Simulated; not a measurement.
# BHLYP/cc-pVDZ run of C5H7N (2-methyl-1H-pyrrole)

What is the electronic atomisation energy of C5H7N (2-methyl-1H-pyrrole) at BHLYP/cc-pVDZ? 

Program for the calculation: unnamed code.

40 further runs of the same task are left out: 40 set aside as unsound or not needed. Runs told in other sessions of the task aren't counted.

## 1. Starting point

C5H7N: 13 atoms, total charge 0, spin state singlet. As SMILES, `Cc1ccc[nH]1`. The shape is that of a PBE0-D4/def2-TZVP optimisation.

Bond lengths: C1–C2 1.484 Å, C2–C3 1.373 Å, C3–C4 1.418 Å, C4–C5 1.369 Å, C2–N6 1.366 Å, C5–N6 1.366 Å, C1–H7 1.090 Å, C1–H8 1.095 Å, C1–H9 1.095 Å, C3–H10 1.079 Å, C4–H11 1.079 Å, C5–H12 1.078 Å, N6–H13 1.004 Å. Some angles: C1–C2–C3 131.1°, C1–C2–N6 122.0°, C3–C2–N6 106.9°, C2–C3–C4 107.9°, C3–C4–C5 107.2°, C4–C5–N6 107.6°, C2–N6–C5 110.5°, C2–C1–H7 109.7°, C2–C1–H8 112.1°, C2–C1–H9 112.1°.

## 2. A single-point energy at BHLYP/cc-pVDZ

Input file input.yaml:

```yaml
crystal:
  periodic: [false, false, false]
  atoms:
    - {symbol: C, position_ang: [-0.349910, -0.743020, 1.739150]}
    - {symbol: C, position_ang: [-0.027810, -0.213960, 0.390360]}
    - {symbol: C, position_ang: [0.946110, -0.570620, -0.509790]}
    - {symbol: C, position_ang: [0.809510, 0.259290, -1.651460]}
    - {symbol: C, position_ang: [-0.244690, 1.100250, -1.416530]}
    - {symbol: "N", position_ang: [-0.741230, 0.802960, -0.178710]}
    - {symbol: H, position_ang: [0.342250, -1.545050, 1.995040]}
    - {symbol: H, position_ang: [-1.364040, -1.152820, 1.788600]}
    - {symbol: H, position_ang: [-0.265600, 0.026450, 2.513510]}
    - {symbol: H, position_ang: [1.678550, -1.348750, -0.358060]}
    - {symbol: H, position_ang: [1.415820, 0.241350, -2.543370]}
    - {symbol: H, position_ang: [-0.678780, 1.878880, -2.022560]}
    - {symbol: H, position_ang: [-1.520190, 1.265030, 0.253820]}
basis:
  gaussian: {orbitals: cc-pVDZ}
hamiltonian: {xc: {name: BHLYP}}
accuracy: high
output: {orbitals: {seedname: orbitals}}
```

Run with:

```
$ dft run input.yaml --threads 1 --pin off --max-ram 3480MiB --events-out events.jsonl --progress --plain --runs-dir runs
```

What it wrote:

```text
Warning: RAYON_NUM_THREADS=1 ignored (pool sized by the plan → 1); use --threads N
Functional definition: BHLYP
  name "BHLYP"
  parameter a = 0.5
  exchange = (1 - a)*b88_x + a*exact_x
  correlation = lyp_c
2900 factors; integrals over basis functions are off by at most 2.9e-9 eV
mean field evaluation 1: about -6778.9122 eV, gradient 4.6e1 eV
mean field evaluation 2: about -6780.9413 eV, gradient 3.8e1 eV
mean field evaluation 4: about -6784.3172 eV, gradient 2.3e0 eV
mean field evaluation 8: about -6785.0394 eV, gradient 3.1e-1 eV
mean field evaluation 16: about -6785.0399 eV, gradient 2.2e-4 eV
mean field -6785.03986691 eV, -249.3456160437 hartree, gradient 8.2e-8 eV, S^2 0.000000; 0 other end points of the search recorded, 0 dependent functions left out
reference -6785.03989793 eV, -249.3456171838 hartree; 22, 22 occupied and 97, 97 virtual orbitals, 2900 factors
Total energy: -6785.03989793 eV, -249.3456171838 hartree
```

Run time: 17 s. Hardware: 1 thread of Arm Neoverse V1, shared host; peak memory 0.5 GiB.

## 3. The C atom at the same level

Input file molecule.yaml:

```yaml
crystal:
  periodic: [false, false, false]
  atoms:
    - symbol: C
      position_ang: [0.000000, 0.000000, 0.000000]
basis:
  gaussian: {orbitals: cc-pVDZ}
magnetization: {spin_polarized: true, initial_magnetization: 2}
hamiltonian: {xc: {name: BHLYP}}
accuracy: high
```

Run the same way, it converges to -37.84127 Eh (log not shown).

## 4. The H atom, same level

Input file input.yaml:

```yaml
basis:
  gaussian: {orbitals: cc-pVDZ}
crystal:
  periodic: [false, false, false]
  atoms:
    - {symbol: H, position_ang: [0.000000, 0.000000, 0.000000]}
magnetization: {spin_polarized: true, initial_magnetization: 1}
hamiltonian: {xc: {name: BHLYP}}
accuracy: high
```

Run the same way, it converges to -0.49784 Eh (log not shown).

## 5. The N atom at the same level

Input file in.yaml:

```yaml
basis:
  gaussian:
    orbitals: cc-pVDZ
crystal:
  periodic: [false, false, false]
  atoms:
    - {symbol: "N", position_ang: [0.000000, 0.000000, 0.000000]}
magnetization:
  spin_polarized: true
  initial_magnetization: 3
hamiltonian:
  xc: {name: BHLYP}
accuracy: high
```

Run with:

```
$ dft run in.yaml --threads 1 --pin off --max-ram 3480MiB --events-out events.jsonl --progress --plain --runs-dir runs
```

What it wrote:

```text
Warning: RAYON_NUM_THREADS=1 ignored (pool sized by the plan → 1); use --threads N
[... 5 set-up lines as earlier in the session ...]
96 factors; integrals over basis functions are off by at most 1.2e-9 eV
mean field evaluation 1: about -1485.0914 eV, gradient 3.3e0 eV
mean field evaluation 2: about -1485.1365 eV, gradient 7.9e-1 eV
mean field evaluation 4: about -1485.1397 eV, gradient 1.7e-1 eV
mean field evaluation 8: about -1485.1398 eV, gradient 2.8e-6 eV
mean field -1485.13980748 eV, -54.5778812609 hartree, gradient 4.6e-9 eV, S^2 3.752372; 0 other end points of the search recorded, 0 dependent functions left out
reference -1485.13981990 eV, -54.5778817174 hartree; 5, 2 occupied and 9, 12 virtual orbitals, 96 factors
Total energy: -1485.13981990 eV, -54.5778817174 hartree
```

Wall time 0.28 s (1 thread of Arm Neoverse V1, shared host).

## 6. Summary of results

At BHLYP/cc-pVDZ:

| quantity | value |
| --- | --- |
| molecule: total energy | -249.34562 Eh |
| molecule: HOMO energy | -6.47 eV |
| molecule: LUMO energy | 2.50 eV |
| molecule: HOMO–LUMO gap | 8.97 eV |
| C atom: total energy | -37.84127 Eh |
| C atom: ⟨S²⟩ | 2.003 |
| H atom: total energy | -0.49784 Eh |
| H atom: ⟨S²⟩ | 0.750 |
| N atom: total energy | -54.57788 Eh |
| N atom: ⟨S²⟩ | 3.752 |
| electronic atomisation energy | 56.504 eV |

**Reading.** Taking the molecule apart into free atoms costs 56.50 eV (5452 kJ/mol), before zero-point energy and without spin-orbit coupling.
